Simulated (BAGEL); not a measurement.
**HF/STO-3G (density fitting with cc-pvqz-jkfit) run of Br2 (bromine)**

What is the vertical ionisation energy of Br2 (bromine) at HF/STO-3G (density fitting with cc-pvqz-jkfit)? 

Program for the calculation: BAGEL 1.2.2.

11 further runs of the same task are left out: 11 set aside as unsound or not needed.

## 1. The system as given

Br2: 2 atoms, total charge 0, spin state singlet. SMILES: `BrBr`. The coordinates come from a PBE0-D4/def2-TZVP relaxation.

Bond lengths: Br1–Br2 2.281 Å.

## 2. A single-point energy at HF/STO-3G (density fitting with cc-pvqz-jkfit)

File input.json:

```json
{ "bagel" : [

{
  "title" : "molecule",
  "basis" : "sto-3g",
  "df_basis" : "cc-pvqz-jkfit",
  "angstrom" : "true",
  "geometry" : [
    { "atom" : "Br", "xyz" : [       0.972980,      -0.325390,       0.498520 ] },
    { "atom" : "Br", "xyz" : [      -0.972980,       0.325390,      -0.498520 ] }
  ]
},

{
  "title" : "hf"
},

{
  "title" : "print",
  "file" : "orbitals.molden",
  "orbitals" : "true"
}

]}
```

Started as:

```
BAGEL_NUM_THREADS=1 BAGEL input.json > input.out
```

Standard output:

```text
* using 1 threads per process

  ===============================================================
  ===============================================================

  *** Geometry ***

  { "atom" : "Br", "xyz" : [      1.838666,     -0.614898,      0.942066 ] },
  { "atom" : "Br", "xyz" : [     -1.838666,      0.614898,     -0.942066 ] },

  Number of auxiliary basis functions:      436

  Since a DF basis is specified, we compute 2- and 3-index integrals:
    o Being stored without compression. Storage requirement is 0.005 GB

  Number of basis functions:       36
  Number of electrons      :       70

    * METHOD: MOLECULE                             0.13

  *** RHF ***

  === Nuclear Repulsion ===
   284.1537568455

      * DIIS with orbital gradients will be used.

  === RHF iteration (sto-3g) ===
      0      -5089.31078271          0.00261929           0.04
      1      -5089.31545161          0.00045284           0.03
      2      -5089.31562478          0.00001580           0.03
      3      -5089.31562497          0.00000010           0.03
      4      -5089.31562497          0.00000000           0.03
    * SCF iteration converged.

    * Permanent dipole moment:
           (    0.000000,    -0.000000,     0.000000) a.u.

    * METHOD: HF                                   0.24

    * METHOD: PRINT                                0.00

  ===============================================================
```

Wall time 0.51 s (1 thread of Arm Neoverse V1, shared host); peak memory 0.14 GiB.

## 3. The doublet cation at the same level

Changes to input.json since step 2:

```diff
@@ -6,3 +6,3 @@
   "df_basis" : "cc-pvqz-jkfit",
-  "angstrom" : "true",
+  "angstrom" : true,
   "geometry" : [
@@ -14,3 +14,5 @@
 {
-  "title" : "hf"
+  "title" : "uhf",
+  "charge" : 1,
+  "nopen" : 1
 },
@@ -20,3 +22,3 @@
   "file" : "orbitals.molden",
-  "orbitals" : "true"
+  "orbitals" : true
 }
```

Started as:

```
BAGEL_NUM_THREADS=1 BAGEL input.json > input.out
```

Standard output:

```text
* using 1 threads per process

  ===============================================================
  ===============================================================

  *** Geometry ***

  { "atom" : "Br", "xyz" : [      1.838666,     -0.614898,      0.942066 ] },
  { "atom" : "Br", "xyz" : [     -1.838666,      0.614898,     -0.942066 ] },

  Number of auxiliary basis functions:      436

  Since a DF basis is specified, we compute 2- and 3-index integrals:
    o Being stored without compression. Storage requirement is 0.005 GB

  Number of basis functions:       36
  Number of electrons      :       70

    * METHOD: MOLECULE                             0.13

  *** Open-shell HF ***

  === Nuclear Repulsion ===
   284.1537568455

      * DIIS with orbital gradients will be used.

  === UHF iteration (sto-3g) ===
      0      -5088.99710913          0.00665647           0.06
      1      -5089.00590869          0.00123690           0.06
      2      -5089.00625569          0.00023547           0.06
      3      -5089.00627231          0.00000112           0.06
      4      -5089.00627267          0.00000022           0.06
      5      -5089.00627274          0.00000005           0.06
      6      -5089.00627274          0.00000001           0.06
    * SCF iteration converged.

    * S^2 (UHF) is 0.7506

    * Permanent dipole moment:
           (    0.000000,    -0.000000,     0.000000) a.u.

    * METHOD: UHF                                  0.50

    * METHOD: PRINT                                0.00

  ===============================================================
```

It took 0.77 s on 1 thread of Arm Neoverse V1, shared host; peak memory 0.14 GiB.

## 4. Outcome

Level: HF/STO-3G (density fitting with cc-pvqz-jkfit).

| quantity | value |
| --- | --- |
| singlet Br2: total energy | -5089.31562 Eh |
| singlet Br2: dipole moment | 0.00 D |
| singlet Br2: HOMO energy | -8.44 eV |
| singlet Br2: LUMO energy | 4.50 eV |
| singlet Br2: HOMO–LUMO gap | 12.94 eV |
| doublet cation: total energy | -5089.00627 Eh |
| doublet cation: ⟨S²⟩ | 0.751 |
| vertical ionisation energy (to the doublet cation) | 8.418 eV |

**Reading.** The vertical ionisation energy comes to 8.42 eV (812 kJ/mol). The negative HOMO energy of the first species, 8.44 eV, lies 0.02 eV above that difference. In a minimal basis such a difference can be off by several eV, whatever the method.
